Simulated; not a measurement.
# GaGeH₂ (quartet): from a generated start to a stationary point

Method: UKS PBE0/def2-TZVP; program: unnamed code, Gaussian basis.

## Step 1: The starting structure

4 atoms, charge 0, spin multiplicity 4.

Atoms are counted from 1 here; the program's logs count them from 0.

Bond lengths: Ge1–Ga2 2.547 Å, Ge1–H3 1.651 Å. Angles: Ga2–Ge1–H3 91.9°.

The start was built by rule and, where that kept it together, relaxed with GFN2-xTB. Sticks and bond lists go by distance. No spin-orbit coupling is included. 

## Step 2: The run

Input file in.yaml:

```yaml
crystal:
  periodic: [false, false, false]
  atoms:
    - {symbol: Ge, position_ang: [-1.215532, -0.298098, -0.003144]}
    - {symbol: Ga, position_ang: [1.256661, 0.312577, 0.003257]}
    - {symbol: H, position_ang: [-1.665570, 1.289923, -0.001834]}
    - {symbol: H, position_ang: [2.338297, -1.428776, 0.003132]}
basis:
  gaussian: {orbitals: def2-TZVP}
magnetization: {spin_polarized: true, initial_magnetization: 3}
hamiltonian: {xc: pbe0}
relax: {f_tol: 0.004, max_steps: 80}
```

Started as:

```console
dft run in.yaml --threads 1 --pin off --events-out ev --progress --plain --max-ram 2176MiB
```

What time and memory should one allow on 1 thread of Arm Neoverse V2, shared host?

About 59 s, with a peak of 0.27 GiB.
